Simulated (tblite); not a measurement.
# C5H12SSi2: the cost of one run

The runs use tblite 0.8.0 and PySCF 2.14.0, with density-fitted response routines of our own; the level of theory stands in each step. All values are computed, except where a source is named. Atoms count from 0, in the outputs and in this text.

**1. The molecule as given**

20 atoms, charge 0, multiplicity 1; geometry from: force field or distance geometry start.

Bonds of the start (Å): Si0–C1 1.89, C1–C2 1.54, C2–C3 1.51, C3–C4 1.35, C4–S5 1.73, S5–Si6 2.14, Si6–C7 1.86, C7–C2 1.55, Si0–H8 1.48, Si0–H9 1.48, Si0–H10 1.48, C1–H11 1.11, C1–H12 1.08, C2–H13 1.10, C3–H14 1.09, C4–H15 1.09, Si6–H16 1.48, Si6–H17 1.48, C7–H18 1.09, C7–H19 1.10.

**2. Optimising the geometry with GFN2-xTB**

What the job is given:

```
{"job": {"kind": "relax", "xc": "GFN2-xTB", "basis": "xTB"}, "charge": 0, "multiplicity": 1}
Si     2.800200    -0.607300    -0.350000
C      0.924200    -0.674200    -0.589300
C      0.138400     0.602600    -0.246900
C      0.041400     0.848900     1.238300
C     -0.937000     0.549300     2.125900
S     -2.441000    -0.239000     1.797800
Si    -2.530000    -0.520000    -0.319200
C     -1.230600     0.643100    -0.965700
H      3.360200     0.464400    -1.207100
H      3.397900    -1.902400    -0.731400
H      3.124300    -0.308400     1.064700
H      0.547500    -1.526400     0.011400
H      0.763000    -0.938300    -1.623000
H      0.687600     1.462500    -0.664400
H      0.918400     1.338900     1.672900
H     -0.777600     0.821700     3.173300
H     -2.181900    -1.926800    -0.636400
H     -3.884500    -0.195100    -0.828900
H     -1.092600     0.458000    -2.035500
H     -1.633000     1.659600    -0.889500
```

On the command line:

```console
> OMP_NUM_THREADS=1 python probes_run.py task.json out
```

This one command runs all jobs of the session in turn.

**Question.** How long does this first job take on 1 thread of Arm Neoverse N1, shared host, and how much memory does it need?

About 1.7 s, with a peak of 0.18 GiB.
